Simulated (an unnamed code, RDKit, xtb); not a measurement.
**Isomers of C3H7GeNO2, a sample narrowed down**

Which of a sample of isomers of C3H7GeNO2 is the most stable in the gas at 298.15 K, and what are its properties? The sample is small against all isomers, and the most stable one of this formula need not be in it.

The funnel: GFN2-xTB relaxations, single points with a density functional, relaxations at PBE0-D3(BJ)/def2-SVP, harmonic vibrations (at GFN2-xTB), and a last energy at a higher level. All values are calculated.

### Step 1. Candidates

Isomers were taken from a list of plausible structures; this is a sample, not all of them. That gives 9 candidates.

```
label                      SMILES     spin
 c040  C=[N][Ge@H]([CH3])[C](=O)O  singlet
 c259             N#CCOC[O][GeH3]  singlet
 c406      C=CO[C](=O)[GeH2][NH2]  singlet
 c549    C=N[C@@H]1C[O][GeH2][O]1  singlet
 c633           COC[O][GeH2][C]#N  singlet
 c750        C[O][GeH]([C]#N)[O]C  singlet
 c829       C[C](=O)[GeH2][NH]C=O  singlet
 c908        C[N]([GeH3])C(=O)C=O  singlet
 c990           C[O][GeH2][O]CC#N  singlet
```

Candidates are built by distance geometry, with a force field where one applies, in up to four conformers (letters a to d).

### Step 2. Cheap relaxation of all starts

All 32 starts are relaxed the same way. One of them, c406a (taken from a list of plausible isomers, embedded by distance geometry and UFF), in full:

start.xyz

```xyz
14
c406a
C     -1.989073    -0.413412     2.293530
C     -1.506332    -0.522182     1.057763
C      0.409556    -0.601646    -0.439646
Ge     2.316171    -0.517748    -0.649909
N      2.900340     1.263876    -0.618681
O     -0.152908    -0.470267     0.842744
O     -0.334121    -0.688205    -1.438277
H     -1.344634    -0.309987     3.117746
H     -3.079765    -0.436915     2.460686
H     -2.211600    -0.577931     0.222031
H      2.974067    -1.278480     0.591223
H      2.758261    -1.227296    -1.920648
H      2.580151     1.670742     0.227582
H      2.382556     1.696925    -1.459257
```

On the command line:

```console
$ xtb start.xyz --gfn 2 --opt
```

Log, cut to the lines that bear on the results:

```text
* xtb version 6.7.1
[...]
          :  # basis functions                  41          :
[...]
          :  # electrons                        40          :
[...]
          :  Hamiltonian                  GFN2-xTB          :
[...]
          :  net charge                          0          :
          :  unpaired electrons                  0          :
[...]
   *** convergence criteria satisfied after 14 iterations ***
[...]
   *** GEOMETRY OPTIMIZATION CONVERGED AFTER 13 ITERATIONS ***
[...]
   *** convergence criteria satisfied after 3 iterations ***
[...]
         ::                     SUMMARY                     ::
         :::::::::::::::::::::::::::::::::::::::::::::::::::::
         :: total energy             -22.937191129711 Eh    ::
         :: gradient norm              0.000920334836 Eh/a0 ::
         :: HOMO-LUMO gap              3.313428520567 eV    ::
         ::.................................................::
         :: SCC energy               -23.169546455002 Eh    ::
         :: -> isotropic ES            0.044349902017 Eh    ::
         :: -> anisotropic ES          0.001224333425 Eh    ::
         :: -> anisotropic XC          0.006322353143 Eh    ::
         :: -> dispersion             -0.008506961488 Eh    ::
         :: repulsion energy           0.232355325291 Eh    ::
         :: add. restraining           0.000000000000 Eh    ::
         :: total charge               0.000000000000 e     ::
         :::::::::::::::::::::::::::::::::::::::::::::::::::::
[...]
        20        2.0000           -0.3852363             -10.4828 (HOMO)
        21                         -0.2634701              -7.1694 (LUMO)
[...]
     #   Z          covCN         q      C6AA      α(0)
     1   6 C        2.834    -0.109    30.739     9.086
     2   6 C        2.788     0.101    25.748     8.312
     3   6 C        2.620     0.285    22.174     7.702
     4  32 Ge       3.613     0.146   169.377    23.393
     5   7 N        2.553    -0.359    29.288     8.037
     6   8 O        1.728    -0.221    17.670     5.676
     7   8 O        0.858    -0.381    21.301     6.188
     8   1 H        0.926     0.069     2.097     2.264
     9   1 H        0.926     0.063     2.162     2.299
    10   1 H        0.925     0.063     2.166     2.302
    11   1 H        0.938    -0.002     3.094     2.750
    12   1 H        0.938     0.005     2.976     2.697
    13   1 H        0.861     0.170     1.273     1.767
    14   1 H        0.861     0.171     1.267     1.763
[...]
     #   Z sym  total        # sym  WBO       # sym  WBO       # sym  WBO
 ---------------------------------------------------------------------------
     1   6 C    3.984 --     2 C    1.915     9 H    0.974     8 H    0.971
     2   6 C    3.919 --     1 C    1.915     6 O    1.002    10 H    0.956
     3   6 C    3.849 --     7 O    1.808     6 O    1.117     4 Ge   0.722
     4  32 Ge   3.781 --     5 N    1.165    11 H    0.839    12 H    0.836
                             3 C    0.722
     5   7 N    3.204 --     4 Ge   1.165    13 H    0.942    14 H    0.942
     6   8 O    2.428 --     3 C    1.117     2 C    1.002     7 O    0.155
     7   8 O    2.116 --     3 C    1.808     6 O    0.155
     8   1 H    0.995 --     1 C    0.971
     9   1 H    0.994 --     1 C    0.974
    10   1 H    0.996 --     2 C    0.956
    11   1 H    1.000 --     4 Ge   0.839
    12   1 H    0.999 --     4 Ge   0.836
[...]
molecular dipole:
                 x           y           z       tot (Debye)
 q only:        0.286       0.380       0.762
   full:       -0.226       0.515       0.790       2.465
molecular quadrupole (traceless):
[...]
          | TOTAL ENERGY              -22.937191129711 Eh   |
          | GRADIENT NORM               0.000920334836 Eh/α |
          | HOMO-LUMO GAP               3.313428520567 eV   |
           -------------------------------------------------
[...]
```

### Step 3. Distinct minima at GFN2-xTB

32 of the 32 relaxations converged; 5 ended on a minimum already found. 27 distinct structures remain, the lowest 22 here:

```
label  start                SMILES after     spin  energy (kcal/mol)
c549b  drawn    C=N[C@@H]1C[O][GeH2][O]1  singlet                0.0
c549c  drawn    C=N[C@@H]1C[O][GeH2][O]1  singlet                1.9
c908b  drawn        C[N]([GeH3])C(=O)C=O  singlet               11.6
c829d  drawn       C[C](=O)[GeH2][NH]C=O  singlet               13.1
c908a  drawn        C[N]([GeH3])C(=O)C=O  singlet               14.2
c829c  drawn       C[C](=O)[GeH2][NH]C=O  singlet               15.3
c829b  drawn       C[C](=O)[GeH2][NH]C=O  singlet               15.3
c990a  drawn           C[O][GeH2][O]CC#N  singlet               19.4
c990c  drawn           C[O][GeH2][O]CC#N  singlet               20.6
c990b  drawn           C[O][GeH2][O]CC#N  singlet               21.1
c750c  drawn        C[O][GeH]([C]#N)[O]C  singlet               26.2
c750a  drawn        C[O][GeH]([C]#N)[O]C  singlet               26.6
c750b  drawn        C[O][GeH]([C]#N)[O]C  singlet               26.8
c259b  drawn             N#CCOC[O][GeH3]  singlet               27.4
c750d  drawn        C[O][GeH]([C]#N)[O]C  singlet               27.5
c406a  drawn      C=CO[C](=O)[GeH2][NH2]  singlet               28.3
c406c  drawn      C=CO[C](=O)[GeH2][NH2]  singlet               29.5
c633c  drawn           COC[O][GeH2][C]#N  singlet               29.5
c633d  drawn           COC[O][GeH2][C]#N  singlet               30.1
c259d  drawn             N#CCOC[O][GeH3]  singlet               30.7
c259a  drawn             N#CCOC[O][GeH3]  singlet               32.4
c040b  drawn  C=[N][Ge@H]([CH3])[C](=O)O  singlet               32.8
```

### Step 4. Second filter: single points

A choice of the minima (the low ones first, few conformers of a pattern, up to a cap) and the lowest that fell apart get a single point at r2SCAN-D4/def2-SVP on the tight-binding geometry, and one at HF/STO-3G for comparison. The lowest singlets are also tried as triplets at the same geometry (label ending in t). Within 30 kcal/mol but not screened, among others: c829b, c990b, c750b, c750d. The first, c549b:

input.yaml

```yaml
crystal:
  periodic: [false, false, false]
  atoms:
    - {symbol: C, position_ang: [-0.430958, 0.128354, 1.183179]}
    - {symbol: C, position_ang: [0.132133, -1.177380, -0.684876]}
    - {symbol: C, position_ang: [1.499421, -1.898880, -0.587351]}
    - {symbol: Ge, position_ang: [1.974253, 0.577818, -1.319085]}
    - {symbol: "N", position_ang: [-0.341219, -0.995040, 0.641296]}
    - {symbol: O, position_ang: [2.516953, -0.926790, -0.550417]}
    - {symbol: O, position_ang: [0.309092, -0.014157, -1.457104]}
    - {symbol: H, position_ang: [-0.217854, 1.082590, 0.689298]}
    - {symbol: H, position_ang: [-0.766237, 0.168065, 2.209115]}
    - {symbol: H, position_ang: [-0.598090, -1.815390, -1.196343]}
    - {symbol: H, position_ang: [1.631120, -2.551004, -1.455079]}
    - {symbol: H, position_ang: [1.544556, -2.489242, 0.329365]}
    - {symbol: H, position_ang: [2.161965, 1.722371, -0.358298]}
    - {symbol: H, position_ang: [2.519711, 0.802875, -2.702106]}
basis:
  gaussian:
    orbitals: def2-SVP
hamiltonian:
  xc: {name: r2SCAN}
  dispersion: d4
scf:
  lower_state_search: off
```

On the command line:

```console
$ dft run input.yaml --threads 2 --pin off --max-ram 5220MiB --events-out events.jsonl --progress --plain --runs-dir runs
```

Log, cut to the lines that bear on the results:

```text
Warning: RAYON_NUM_THREADS=2 ignored (pool sized by the plan → 2); use --threads N
Functional definition: r2SCAN
  name "r2SCAN"
[...]
1689 factors; their error is unknown
[...]
mean field -65308.29145656 eV, -2400.0354434788 hartree, gradient 5.7e-6 eV, S^2 0.000000; 0 other end points of the search recorded, 0 dependent functions left out
reference -65308.29146789 eV, -2400.0354438950 hartree; 40, 40 occupied and 111, 111 virtual orbitals, 1689 factors
Total energy: -65308.38671881 eV, -2400.0389443017 hartree
Checks for a lower state left out: stability, starts, cluster_reference, orbital_swaps, neighbouring_geometries, increment
```

Wall time 3.3 s (2 threads of Intel Xeon at 2.70GHz, shared host).

Relative energies in kcal/mol, each column from its lowest structure that stays in one piece:

```
 label                    SMILES     spin  GFN2-xTB  HF/STO-3G  r2SCAN-D4/def2-SVP
 c829d     C[C](=O)[GeH2][NH]C=O  singlet      13.1       35.3                 0.0
 c829c     C[C](=O)[GeH2][NH]C=O  singlet      15.3       30.3                 0.9
 c908b      C[N]([GeH3])C(=O)C=O  singlet      11.6       34.3                 9.4
 c908a      C[N]([GeH3])C(=O)C=O  singlet      14.2       36.9                12.9
 c549b  C=N[C@@H]1C[O][GeH2][O]1  singlet       0.0       15.6                15.1
 c750c      C[O][GeH]([C]#N)[O]C  singlet      26.2        0.0                15.4
 c750a      C[O][GeH]([C]#N)[O]C  singlet      26.6        0.9                16.7
 c549c  C=N[C@@H]1C[O][GeH2][O]1  singlet       1.9       14.7                17.2
 c406a    C=CO[C](=O)[GeH2][NH2]  singlet      28.3       41.4                20.8
 c990a         C[O][GeH2][O]CC#N  singlet      19.4       19.2                21.0
 c406c    C=CO[C](=O)[GeH2][NH2]  singlet      29.5       44.9                23.5
 c990c         C[O][GeH2][O]CC#N  singlet      20.6       19.1                23.9
 c633c         COC[O][GeH2][C]#N  singlet      29.5        1.4                27.6
 c259b           N#CCOC[O][GeH3]  singlet      27.4       22.4                35.3
c908bt      C[N]([GeH3])C(=O)C=O  triplet         –          –                65.2
c829dt     C[C](=O)[GeH2][NH]C=O  triplet         –          –                69.7
```

Measured from c829d, GFN2-xTB misplaces c549c by 28 kcal/mol against r2SCAN-D4/def2-SVP, so minima dropped on its energies alone could hide the lowest isomer.

### Step 5. Relaxing the best candidates

4 candidates are relaxed at PBE0-D3(BJ)/def2-SVP (chosen among the lowest in one piece, one conformer a pattern). The first, c829d:

input.yaml

```yaml
basis:
  gaussian: {orbitals: def2-SVP}
crystal:
  periodic: [false, false, false]
  atoms:
    - {symbol: C, position_ang: [1.173912, -1.813238, 2.079236]}
    - {symbol: C, position_ang: [0.798023, -1.351576, 0.718753]}
    - {symbol: C, position_ang: [-1.763433, 0.801651, 1.119571]}
    - {symbol: Ge, position_ang: [-1.150668, -1.599514, 0.176112]}
    - {symbol: "N", position_ang: [-1.852139, 0.128264, -0.025095]}
    - {symbol: O, position_ang: [1.524272, -0.807648, -0.064324]}
    - {symbol: O, position_ang: [-1.315045, 0.259521, 2.111204]}
    - {symbol: H, position_ang: [2.223051, -1.621597, 2.292929]}
    - {symbol: H, position_ang: [0.950680, -2.876134, 2.166997]}
    - {symbol: H, position_ang: [0.537262, -1.281953, 2.786220]}
    - {symbol: H, position_ang: [-2.092771, -2.308020, 1.122146]}
    - {symbol: H, position_ang: [-1.340726, -2.104236, -1.240482]}
    - {symbol: H, position_ang: [-2.184984, 0.586732, -0.858458]}
    - {symbol: H, position_ang: [-2.110574, 1.846436, 1.124176]}
hamiltonian: {xc: {name: PBE0}, dispersion: d3bj}
scf: {lower_state_search: "off"}
relax: {f_tol: 0.006}
```

On the command line:

```console
$ dft run input.yaml --threads 2 --pin off --max-ram 5220MiB --events-out events.jsonl --progress --plain --runs-dir runs
```

Log, cut to the lines that bear on the results:

```text
Warning: RAYON_NUM_THREADS=2 ignored (pool sized by the plan → 2); use --threads N
[...]
Functional definition: PBE0
  name "PBE0"
[...]
1658 factors; integrals over basis functions are off by at most 3.6e-4 eV
[...]
mean field -65296.89061821 eV, -2399.6164703972 hartree, gradient 6.1e-6 eV, S^2 0.000000; 0 other end points of the search recorded, 0 dependent functions left out
[...]
reference -65296.89064698 eV, -2399.6164714544 hartree; 40, 40 occupied and 111, 111 virtual orbitals, 1658 factors
relax step   1: F+E_penalty+E_count = -65297.19424111 eV  Δ(F+E_penalty+E_count) = +0.000e0 eV  max|allowed force component| = 7.566e-1 eV/Å  Δτ_max = 0.0000 Å  (17 SCF iters, accepted)
[...]
relax step   4: F+E_penalty+E_count = -65297.29702662 eV  Δ(F+E_penalty+E_count) = -9.601e-3 eV  max|allowed force component| = 2.250e-1 eV/Å  Δτ_max = 0.0343 Å  (23 SCF iters, accepted)
[...]
Atom 5 at     1.500824    -0.861669    -0.079990 Å, force     0.000403    -0.001086    -0.000726 eV/Å
Atom 6 at    -1.260149     0.439258     2.190928 Å, force     0.000069    -0.000602    -0.001363 eV/Å
Atom 7 at     2.230461    -1.666522     2.238138 Å, force    -0.000826     0.000024     0.000145 eV/Å
Atom 8 at     0.888066    -2.879353     2.248830 Å, force     0.000269     0.002153    -0.000025 eV/Å
Atom 9 at     0.567617    -1.222463     2.797462 Å, force     0.000225    -0.000441    -0.000589 eV/Å
Atom 10 at    -2.047197    -2.459777     1.043536 Å, force    -0.000132    -0.000450     0.000215 eV/Å
Atom 11 at    -1.215270    -2.100704    -1.336153 Å, force    -0.000115    -0.000064    -0.000163 eV/Å
Atom 12 at    -2.250613     0.548962    -0.791301 Å, force     0.000393     0.000457     0.000299 eV/Å
Atom 13 at    -2.157636     1.900952     1.083623 Å, force    -0.000554     0.000033    -0.001816 eV/Å
Dipole moment:    -0.424007    -0.141309    -0.251646 e Å
Checks for a lower state left out: stability, starts, cluster_reference, orbital_swaps, neighbouring_geometries, increment
```

Wall time 77 s (2 threads of Intel Xeon at 2.70GHz, shared host).

Energy change by step (eV): 0.0000, -0.0833, -0.0932, -0.1028, -0.1082, -0.1091, -0.1098, -0.1099, -0.1100, -0.1101, -0.1101, -0.1101, -0.1101, -0.1101, -0.1101.

After the run. Bond lengths: C1–C2 1.497 Å, C2–Ge4 2.011 Å, C3–N5 1.350 Å, Ge4–N5 1.874 Å, C2–O6 1.205 Å, C3–O7 1.216 Å, C1–H8 1.099 Å, C1–H9 1.102 Å, C1–H10 1.102 Å, Ge4–H11 1.539 Å, Ge4–H12 1.537 Å, N5–H13 1.014 Å, C3–H14 1.115 Å. Some angles: C1–C2–Ge4 119.3°, C1–C2–O6 124.2°, Ge4–C2–O6 116.4°, C2–Ge4–N5 105.6°, C3–N5–Ge4 116.4°, N5–C3–O7 122.8°, C2–C1–H8 110.4°, C2–C1–H9 110.5°, C2–C1–H10 107.3°, C2–Ge4–H11 115.9°.

### Step 6. After refinement

```
label     spin  r2SCAN-D4/def2-SVP (kcal/mol)  PBE0-D3(BJ)/def2-SVP, relaxed (kcal/mol)  time
c829d  singlet                            0.0                                       0.0  77 s
c908b  singlet                            9.4                                       9.6  46 s
c549b  singlet                           15.1                                      13.5  74 s
c750c  singlet                           15.4                                      15.2  62 s
```

c829d: Bond lengths: C1–C2 1.497 Å, C2–Ge4 2.011 Å, C3–N5 1.350 Å, Ge4–N5 1.874 Å, C2–O6 1.205 Å, C3–O7 1.216 Å, C1–H8 1.099 Å, C1–H9 1.102 Å, C1–H10 1.102 Å, Ge4–H11 1.539 Å, Ge4–H12 1.537 Å, N5–H13 1.014 Å, C3–H14 1.115 Å. Some angles: C1–C2–Ge4 119.3°, C1–C2–O6 124.2°, Ge4–C2–O6 116.4°, C2–Ge4–N5 105.6°, C3–N5–Ge4 116.4°, N5–C3–O7 122.8°, C2–C1–H8 110.4°, C2–C1–H9 110.5°, C2–C1–H10 107.3°, C2–Ge4–H11 115.9°.

c908b: Bond lengths: C2–C3 1.517 Å, C1–N5 1.454 Å, C2–N5 1.355 Å, Ge4–N5 1.894 Å, C2–O6 1.219 Å, C3–O7 1.204 Å, C1–H8 1.102 Å, C1–H9 1.101 Å, C1–H10 1.096 Å, Ge4–H11 1.544 Å, Ge4–H12 1.532 Å, Ge4–H13 1.532 Å, C3–H14 1.115 Å. Some angles: C2–C3–O7 123.8°, C3–C2–N5 116.3°, C3–C2–O6 118.4°, N5–C2–O6 125.3°, C1–N5–C2 114.1°, C1–N5–Ge4 119.8°, C2–N5–Ge4 126.1°, C2–C3–H14 113.1°, O7–C3–H14 123.1°, N5–C1–H8 110.8°.

c549b: Bond lengths: C2–C3 1.546 Å, C1–N5 1.263 Å, C2–N5 1.438 Å, C3–O6 1.410 Å, Ge4–O6 1.784 Å, C2–O7 1.410 Å, Ge4–O7 1.797 Å, C1–H8 1.104 Å, C1–H9 1.099 Å, C2–H10 1.104 Å, C3–H11 1.107 Å, C3–H12 1.099 Å, Ge4–H13 1.534 Å, Ge4–H14 1.536 Å. Some angles: C2–C3–O6 109.3°, C3–C2–N5 109.5°, C3–C2–O7 108.2°, N5–C2–O7 115.5°, C1–N5–C2 119.8°, C3–O6–Ge4 108.2°, O6–Ge4–O7 93.1°, C2–O7–Ge4 109.4°, C2–C3–H11 109.1°, C2–C3–H12 109.7°.

c750c: Bond lengths: C2–Ge4 1.941 Å, C2–N5 1.160 Å, C1–O6 1.406 Å, Ge4–O6 1.761 Å, C3–O7 1.410 Å, Ge4–O7 1.748 Å, C1–H8 1.100 Å, C1–H9 1.105 Å, C1–H10 1.105 Å, Ge4–H11 1.523 Å, C3–H12 1.100 Å, C3–H13 1.105 Å, C3–H14 1.103 Å. Some angles: C2–Ge4–O6 105.3°, C2–Ge4–O7 108.8°, O6–Ge4–O7 107.6°, Ge4–C2–N5 178.5°, C1–O6–Ge4 123.3°, C3–O7–Ge4 120.9°, C2–Ge4–H11 111.5°, O6–Ge4–H11 115.2°, O7–Ge4–H11 108.2°, O6–C1–H8 108.0°.

### Step 7. Harmonic analysis of the finalists

The lowest few in one piece go on as finalists (c750c drops out). In this search the thermal terms come from GFN2-xTB at its own nearest minimum. The first, c829d:

start.xyz

```xyz
14
c829d
C      1.153938    -1.823102     2.083091
C      0.756649    -1.391544     0.705487
C     -1.754831     0.863903     1.164268
Ge    -1.154328    -1.611634     0.119759
N     -1.860671     0.122381     0.041309
O      1.500824    -0.861669    -0.079990
O     -1.260149     0.439258     2.190928
H      2.230461    -1.666522     2.238138
H      0.888066    -2.879353     2.248830
H      0.567617    -1.222463     2.797462
H     -2.047197    -2.459777     1.043536
H     -1.215270    -2.100704    -1.336153
H     -2.250613     0.548962    -0.791301
H     -2.157636     1.900952     1.083623
```

On the command line:

```console
$ xtb start.xyz --gfn 2 --ohess tight
```

Log, cut to the lines that bear on the results:

```text
* xtb version 6.7.1
[...]
          :  # basis functions                  41          :
[...]
          :  # electrons                        40          :
[...]
          :  Hamiltonian                  GFN2-xTB          :
[...]
          :  net charge                          0          :
          :  unpaired electrons                  0          :
[...]
   *** convergence criteria satisfied after 13 iterations ***
[...]
   *** GEOMETRY OPTIMIZATION CONVERGED AFTER 12 ITERATIONS ***
[...]
   *** convergence criteria satisfied after 3 iterations ***
[...]
         ::                     SUMMARY                     ::
         :::::::::::::::::::::::::::::::::::::::::::::::::::::
         :: total energy             -22.961298423892 Eh    ::
         :: gradient norm              0.000213729514 Eh/a0 ::
         :: HOMO-LUMO gap              3.171395202514 eV    ::
         ::.................................................::
         :: SCC energy               -23.186730792454 Eh    ::
         :: -> isotropic ES            0.051617794513 Eh    ::
         :: -> anisotropic ES          0.000738552241 Eh    ::
         :: -> anisotropic XC          0.004878591124 Eh    ::
         :: -> dispersion             -0.009649798634 Eh    ::
         :: repulsion energy           0.225432368562 Eh    ::
         :: add. restraining           0.000000000000 Eh    ::
         :: total charge              -0.000000000000 e     ::
         :::::::::::::::::::::::::::::::::::::::::::::::::::::
[...]
        20        2.0000           -0.3861446             -10.5075 (HOMO)
        21                         -0.2695978              -7.3361 (LUMO)
[...]
molecular dipole:
                 x           y           z       tot (Debye)
 q only:       -0.515      -0.700      -0.161
   full:       -0.642      -0.191      -0.270       1.836
molecular quadrupole (traceless):
[...]
          | TOTAL ENERGY              -22.961298423902 Eh   |
          | TOTAL ENTHALPY            -22.856850184364 Eh   |
          | TOTAL FREE ENERGY         -22.902495728856 Eh   |
          | GRADIENT NORM               0.000213554317 Eh/α |
[...]
```

### Step 8. Zero-point energy and free-energy terms

As xtb prints them, at 298.15 K, with its own treatment of low modes:

```
label                    SMILES     spin  lowest mode (cm⁻¹)  zero-point (kcal/mol)  G − E (kcal/mol)
c829d     C[C](=O)[GeH2][NH]C=O  singlet                  37                   58.9              36.9
c908b      C[N]([GeH3])C(=O)C=O  singlet                  59                   58.3              36.6
c549b  C=N[C@@H]1C[O][GeH2][O]1  singlet                  96                   60.4              39.9
```

(Continued in part 2 of 2.)
